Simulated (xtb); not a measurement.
**CH3Cl2STa (SMILES [CH3][Ta](=[S])([Cl])[Cl]) at GFN0-xTB**

Aim: the vertical singlet–triplet gap of CH3Cl2STa at GFN0-xTB, from 2 runs. 

The results are computed with xtb 6.7.1.

3 further runs of the same task are left out: 3 set aside as unsound or not needed.

**1. Starting point**

CH3Cl2STa has 8 atoms, charge 0, and is taken as a singlet. SMILES: `[CH3][Ta](=[S])([Cl])[Cl]`. The shape is that of a PBE0-D4/def2-TZVP optimisation.

Bond lengths: C1–Ta2 2.123 Å, Ta2–S3 2.143 Å, Ta2–Cl4 2.280 Å, Ta2–Cl5 2.281 Å, C1–H6 1.094 Å, C1–H7 1.094 Å, C1–H8 1.097 Å. Some angles: C1–Ta2–S3 103.6°, C1–Ta2–Cl4 106.9°, C1–Ta2–Cl5 106.9°, S3–Ta2–Cl4 111.1°, S3–Ta2–Cl5 111.1°, Cl4–Ta2–Cl5 116.3°, Ta2–C1–H6 110.8°, Ta2–C1–H7 110.8°, Ta2–C1–H8 109.1°, H6–C1–H7 107.9°.

**2. Energy and forces at GFN0-xTB**

File xcontrol:

```
$chrg 0
$spin 0
$end
```

File coord:

```
$coord
     -1.443561786602     -0.473943312056      1.517639050687  c
      1.248919995765      0.395519677884     -1.325453903813  ta
      4.421581186399     -1.935457496842     -0.377000361863  s
     -0.479612490430     -0.792740109281     -5.089977316680  cl
      2.211168538425      4.574837975107     -0.899509635322  cl
     -1.925630920994     -2.484800881270      1.483435007831  h
     -0.698064830437     -0.031936371506      3.395270928115  h
     -3.160377970824      0.640806128861      1.189960540677  h
$end
```

On the command line:

```sh
xtb --input xcontrol --gfn 0 --grad -- coord | tee coord.out
```

Output:

```text
* xtb version 6.7.1
[...]
          :  # basis functions                  50          :
[...]
          :  # electrons                        32          :
[...]
 Zeroth order Hamiltonian       ...        0 min,  0.000 sec ( 11.324%)
[...]
         ::                     SUMMARY                     ::
         :::::::::::::::::::::::::::::::::::::::::::::::::::::
         :: total energy             -17.669114650541 Eh    ::
         :: gradient norm              0.049187371335 Eh/a0 ::
         :: HOMO-LUMO gap              4.235486110558 eV    ::
         ::.................................................::
         :: H0 energy                -17.696980625110 Eh    ::
         :: repulsion energy           0.091072523085 Eh    ::
         :: electrostat energy        -0.060479911382 Eh    ::
         :: -> Gsolv                   0.000000000000 Eh    ::
         ::    -> Gsasa                0.000000000000 Eh    ::
         ::    -> Gshift               0.000000000000 Eh    ::
         :: dispersion energy         -0.002726637134 Eh    ::
         :: short-range corr.          0.000000000000 Eh    ::
         :: add. restraining           0.000000000000 Eh    ::
         :: total charge              -0.000000000000 e     ::
         :::::::::::::::::::::::::::::::::::::::::::::::::::::
[...]
        16        2.0000           -0.4195583             -11.4168 (HOMO)
        17                         -0.2639070              -7.1813 (LUMO)
[...]
     #   Z          covCN         q      C6AA      α(0)
     1   6 c        3.599    -0.489    36.219     8.793
     2  73 ta       3.178     0.404   324.697    36.909
     3  16 s        0.830    -0.105   143.239    20.247
     4  17 cl       0.754    -0.194   103.078    15.518
     5  17 cl       0.754    -0.194   103.078    15.518
     6   1 h        0.928     0.192     1.142     1.671
     7   1 h        0.928     0.192     1.142     1.671
     8   1 h        0.929     0.195     1.125     1.658
[...]
     #   Z sym  total        # sym  WBO       # sym  WBO       # sym  WBO
 ---------------------------------------------------------------------------
     1   6 c    3.700 --     7 h    0.966     6 h    0.966     8 h    0.966
                             2 ta   0.745
     2  73 ta   3.476 --     3 s    1.425     1 c    0.745     4 cl   0.616
                             5 cl   0.616
     3  16 s    1.518 --     2 ta   1.425
     4  17 cl   0.683 --     2 ta   0.616
     5  17 cl   0.683 --     2 ta   0.616
     6   1 h    0.987 --     1 c    0.966
     7   1 h    0.987 --     1 c    0.966
     8   1 h    0.986 --     1 c    0.966
 ---------------------------------------------------------------------------
[...]
          | TOTAL ENERGY              -17.669114650541 Eh   |
          | GRADIENT NORM               0.049187371335 Eh/α |
          | HOMO-LUMO GAP               4.235486110558 eV   |
           -------------------------------------------------
[...]
```

Standard error:

```text
normal termination of xtb
```

Wall time 0.043 s (1 thread of Intel Xeon Platinum 8488C (Sapphire Rapids), shared host).

**3. The triplet, same level**

File .CHRG:

```
0
```

File .UHF:

```
2
```

File mol.xyz:

```xyz
8

C     -0.763900    -0.250800     0.803100
Ta     0.660900     0.209300    -0.701400
S      2.339800    -1.024200    -0.199500
Cl    -0.253800    -0.419500    -2.693500
Cl     1.170100     2.420900    -0.476000
H     -1.019000    -1.314900     0.785000
H     -0.369400    -0.016900     1.796700
H     -1.672400     0.339100     0.629700
```

On the command line:

```sh
xtb mol.xyz --gfn 0 --grad --json | tee mol.out
```

Output, cut to the lines that bear on the results:

```text
* xtb version 6.7.1
[...]
          :  # basis functions                  50          :
[...]
          :  # electrons                        32          :
[...]
 Zeroth order Hamiltonian       ...        0 min,  0.000 sec ( 10.285%)
[...]
         ::                     SUMMARY                     ::
         :::::::::::::::::::::::::::::::::::::::::::::::::::::
         :: total energy             -17.513636596583 Eh    ::
         :: gradient norm              0.085740417726 Eh/a0 ::
         :: HOMO-LUMO gap              0.291979448004 eV    ::
         ::.................................................::
         :: H0 energy                -17.541502571154 Eh    ::
         :: repulsion energy           0.091072523087 Eh    ::
         :: electrostat energy        -0.060479911382 Eh    ::
         :: -> Gsolv                   0.000000000000 Eh    ::
         ::    -> Gsasa                0.000000000000 Eh    ::
         ::    -> Gshift               0.000000000000 Eh    ::
         :: dispersion energy         -0.002726637134 Eh    ::
         :: short-range corr.          0.000000000000 Eh    ::
         :: add. restraining           0.000000000000 Eh    ::
         :: total charge               0.000000000000 e     ::
         :::::::::::::::::::::::::::::::::::::::::::::::::::::
[...]
        17        0.9965           -0.2639070              -7.1813 (HOMO)
        18        0.0035           -0.2531770              -6.8893 (LUMO)
[...]
          | TOTAL ENERGY              -17.513636596583 Eh   |
          | GRADIENT NORM               0.085740417726 Eh/α |
          | HOMO-LUMO GAP               0.291979448004 eV   |
           -------------------------------------------------
[...]
```

Standard error:

```text
normal termination of xtb
```

Run time: 0.042 s. Hardware: 1 thread of Intel Xeon Platinum 8488C (Sapphire Rapids), shared host.

**4. Results**

Level: GFN0-xTB.

| quantity | value |
| --- | --- |
| singlet: total energy | -17.66911 Eh |
| singlet: dipole moment | 6.92 D |
| singlet: HOMO energy | -11.42 eV |
| singlet: LUMO energy | -7.18 eV |
| singlet: HOMO–LUMO gap | 4.24 eV |
| singlet: dispersion energy | -7.16 kJ/mol |
| singlet: largest force on an atom | 1.918 eV/Å |
| singlet: mean polarisability (D4 model) | 102.0 bohr³ |
| triplet: total energy | -17.51364 Eh |
| triplet: dipole moment | 7.03 D |
| triplet: HOMO energy (partly filled) | -7.18 eV |
| triplet: LUMO energy | -6.89 eV |
| triplet: dispersion energy | -7.16 kJ/mol |
| triplet: largest force on an atom | 2.644 eV/Å |
| triplet: mean polarisability (D4 model) | 102.0 bohr³ |
| vertical energy of the triplet above the singlet | 4.231 eV |

**Reading.** The method runs without spin polarisation, so open shells lack the exchange term that lowers high spin: such gaps come out too high and can have the wrong sign. The largest force (singlet) is 1.92 eV/Å: the shape isn't a stationary point for this species at this level. At this shape the triplet lies 4.23 eV (98 kcal/mol) above the singlet.
